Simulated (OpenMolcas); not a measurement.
**One shape, several levels: C2H3ClSi (SMILES ClC1=C[SiH2]1)**

We compute a comparison of 6 runs (B3LYP/6-31G*, B2PLYP/def2-SVP, M06-L/def2-SVP, PBE/def2-SVP, PBE0/def2-SVP, revPBE/def2-SVP) of C2H3ClSi. 

The calculation is run with OpenMolcas 26.06.

## (1) The molecule

C2H3ClSi: 7 atoms, total charge 0, spin state singlet. SMILES: `ClC1=C[SiH2]1`. The C3–H5 distance was set to 1.947 Å, away from the relaxed value. At this shape a bond of the SMILES string is far longer than usual.

Bond lengths: Cl1–C2 1.700 Å, C2–C3 1.327 Å, C2–Si4 1.804 Å, C3–Si4 1.819 Å, Si4–H6 1.482 Å, Si4–H7 1.482 Å. Angles: Cl1–C2–C3 135.8°, Cl1–C2–Si4 155.1°, C3–C2–Si4 69.2°, C2–C3–Si4 67.9°, C2–Si4–C3 43.0°, C2–Si4–H6 121.6°, C2–Si4–H7 121.6°, C3–Si4–H6 121.6°, C3–Si4–H7 121.6°, H6–Si4–H7 111.4°.

## (2) The energy at B3LYP/6-31G(d) (Cartesian functions) (run 1)

File job.input:

```
&gateway
 baslib=$CurrDir
 coord
 7
 bohr
 Cl    -3.55595812    -3.81397944     0.00830724
 C     -2.02301229    -1.02965696    -0.46091176
 C      0.23483249    -0.10388013     0.11262012
 Si    -1.69779042     2.16681478    -1.59871586
 H      3.26450188    -1.27329746     1.84361681
 H     -2.92970288     4.32053564    -0.29915120
 H     -1.25616143     2.72352809    -4.30801621
 basis=6-31Gs
 group=NoSym

&seward
 gridinput
 Grid=UltraFine
 End of Grid

&scf
 ksdft=B3LYP
 thresholds=1e-10 1e-07 1e-07 1e-05
 prorbitals=1 1
```

The basis set 6-31G* is read from a file made from the Basis Set Exchange's data (not shown).

Command:

```bash
$ export MOLCAS_MEM=1860
$ pymolcas job.input > job.log
```

Standard output:

```text
--- Start Module: gateway ---
[...]
--- Stop Module: gateway /rc=_RC_ALL_IS_WELL_ ---
--- Start Module: seward ---
[...]
      Basis functions           74
--- Stop Module: seward /rc=_RC_ALL_IS_WELL_ ---
[...]
--- Start Module: scf ---
[...]
       Convergence after  16 Iterations
[...]
::    Total KS-DFT energy                            -827.5018992093
[...]
      Total spin, S                                     0.0000000000
[...]
      Total electronic charge=   46.000000
      Total            charge=   -0.000000
[...]
      Dipole Moment (debye):
      Origin of the operator (angstrom)=   -1.1424   -0.4737   -0.3023
                   X= -3.1893E-01               Y=  1.3831E+00               Z= -6.8410E-01           Total=  1.5756E+00
      Quadrupole Moment (debye*angstrom):
[...]
--- Stop Module: scf /rc=_RC_ALL_IS_WELL_ ---
[...]
```

Wall time 12 s (1 thread of Intel Xeon 6975P-C (Granite Rapids), shared host); peak memory 0.43 GiB.

## (3) A single-point energy at B2PLYP/def2-SVP (run 2)

File mol.inp:

```
>>> EXPORT MOLCAS_PRINT=2
&GATEWAY
BasLib = $CurrDir
Coord
7
angstrom
Cl      -1.881732      -2.018271       0.004396
C       -1.070532      -0.544871      -0.243904
C        0.124268      -0.054971       0.059596
Si      -0.898432       1.146629      -0.846004
H        1.727500      -0.673800       0.975600
H       -1.550332       2.286329      -0.158304
H       -0.664732       1.441229      -2.279704
Basis = def2-SVP
Group = NoSym
&SEWARD
GridInput
Grid=UltraFine
End of Grid
&SCF
KSDFT = B2PLYP_SCF
Thresholds = 1e-10 1e-07 1e-07 1e-05
PrOrbitals = 1 2
&MBPT2
Frozen = 12
```

The basis set def2-SVP is read from a file made from the Basis Set Exchange's data (not shown).

Command:

```bash
$ export MOLCAS_MEM=1860
$ pymolcas mol.inp > mol.log
```

Standard output:

```text
--- Start Module: gateway ---
[...]
--- Stop Module: gateway /rc=_RC_ALL_IS_WELL_ ---
[...]
      Basis functions           79
[...]
--- Start Module: scf ---
[...]
       Convergence after  15 Iterations
[...]
::    Total KS-DFT energy                            -826.6700263843
[...]
      Total spin, S                                     0.0000000000
[...]
      Total electronic charge=   46.000000
      Total            charge=   -0.000000
[...]
      Dipole Moment (debye):
      Origin of the operator (angstrom)=   -1.1424   -0.4737   -0.3023
                   X= -3.2464E-01               Y=  1.3681E+00               Z= -6.8049E-01           Total=  1.5621E+00
      Quadrupole Moment (debye*angstrom):
[...]
--- Stop Module: scf /rc=_RC_ALL_IS_WELL_ ---
[...]
--- Start Module: mbpt2 ---
[...]
 ###    WARNING: MP2 implementation intended for RHF references only         ###
 ###############################################################################
MBPT2 WARNING: Reference function according to RunFile:KS-DFT
I'll assume you know what you're doing and continue
WARNING!
Default frozen orbitals as non valence orbitals is overwritten by user input.
Default values:   9
[...]
       Reference weight ( Cref**2 )         =        0.72571
::    Total MBPT2 energy                             -827.3129692088
[...]
      Total MBPT2 calculations                           0.13      0.14
--- Stop Module: mbpt2 /rc=_RC_ALL_IS_WELL_ ---
[...]
```

It took 12 s on 1 thread of Intel Xeon 6975P-C (Granite Rapids), shared host; peak memory 0.44 GiB.

Runs 3 to 5 aren't shown in full; the table further down has their settings and results.

## (4) The energy at revPBE/def2-SVP (run 6)

mol.inp, as its differences from that of step 3:

```diff
@@ -1,2 +1 @@
->>> EXPORT MOLCAS_PRINT=2
 &GATEWAY
@@ -20,6 +19,4 @@
 &SCF
-KSDFT = B2PLYP_SCF
+KSDFT = revPBE
 Thresholds = 1e-10 1e-07 1e-07 1e-05
 PrOrbitals = 1 2
-&MBPT2
-Frozen = 12
```

The basis set def2-SVP is read from a file made from the Basis Set Exchange's data (not shown).

Command:

```bash
$ export MOLCAS_MEM=1860
$ pymolcas mol.inp > mol.log
```

Standard output:

```text
--- Start Module: gateway ---
[...]
--- Stop Module: gateway /rc=_RC_ALL_IS_WELL_ ---
--- Start Module: seward ---
[...]
      Basis functions           79
--- Stop Module: seward /rc=_RC_ALL_IS_WELL_ ---
[...]
--- Start Module: scf ---
[...]
       Convergence after  20 Iterations
[...]
::    Total KS-DFT energy                            -827.0576248425
[...]
      Total spin, S                                     0.0000000000
[...]
      Total electronic charge=   46.000000
      Total            charge=   -0.000000
[...]
      Dipole Moment (debye):
      Origin of the operator (angstrom)=   -1.1424   -0.4737   -0.3023
                   X= -5.2957E-01               Y=  1.0291E+00               Z= -6.3098E-01           Total=  1.3182E+00
      Quadrupole Moment (debye*angstrom):
[...]
--- Stop Module: scf /rc=_RC_ALL_IS_WELL_ ---
[...]
```

It took 15 s on 1 thread of Intel Xeon 6975P-C (Granite Rapids), shared host; peak memory 0.44 GiB.

## (5) The series

| run | level | Cartesian functions | frozen core orbitals | energy (Eh) | dipole moment (D) | HOMO energy (eV) | LUMO energy (eV) | wall time |
| --- | --- | --- | --- | --- | --- | --- | --- | --- |
| 1 | B3LYP/6-31G* (Cartesian functions) | yes | – | -827.501899 | 1.58 | -7.27 | -2.61 | 12 s |
| 2 | B2PLYP/def2-SVP | no | 12 | -826.843621 | 1.56 | -8.29 | -1.25 | 12 s |
| 3 | M06-L/def2-SVP | no | – | -827.211373 | 1.51 | -6.72 | -3.20 | 21 s |
| 4 | PBE/def2-SVP | no | – | -826.779090 | 1.24 | -6.51 | -3.29 | 15 s |
| 5 | PBE0/def2-SVP | no | – | -826.839041 | 1.36 | -7.53 | -2.51 | 13 s |
| 6 | revPBE/def2-SVP | no | – | -827.057625 | 1.32 | -6.49 | -3.27 | 15 s |

## (6) What came out

```
            quantity          value
 run 6: total energy  -827.05762 Eh
run 6: dipole moment         1.32 D
  run 6: HOMO energy       -6.49 eV
  run 6: LUMO energy       -3.27 eV
run 6: HOMO–LUMO gap        3.22 eV
```

What this shows: The dipole moment (its size) runs from 1.24 D (PBE/def2-SVP) to 1.58 D (B3LYP/6-31G*). The two ends differ in method and basis. The HOMO–LUMO gap runs from 3.22 eV (PBE/def2-SVP) to 7.04 eV (B2PLYP/def2-SVP). A double hybrid's value is that of its SCF part. For B2PLYP the log adds the whole second-order term; the table takes 0.27 of it, as the functional is defined. Totals of different functionals can't be ranked against each other. In runs 1, 2, 3, 4, 5, 6 a closed-shell determinant meets a far-stretched bond, which it describes badly. All runs together took 89 s, the longest 21 s.
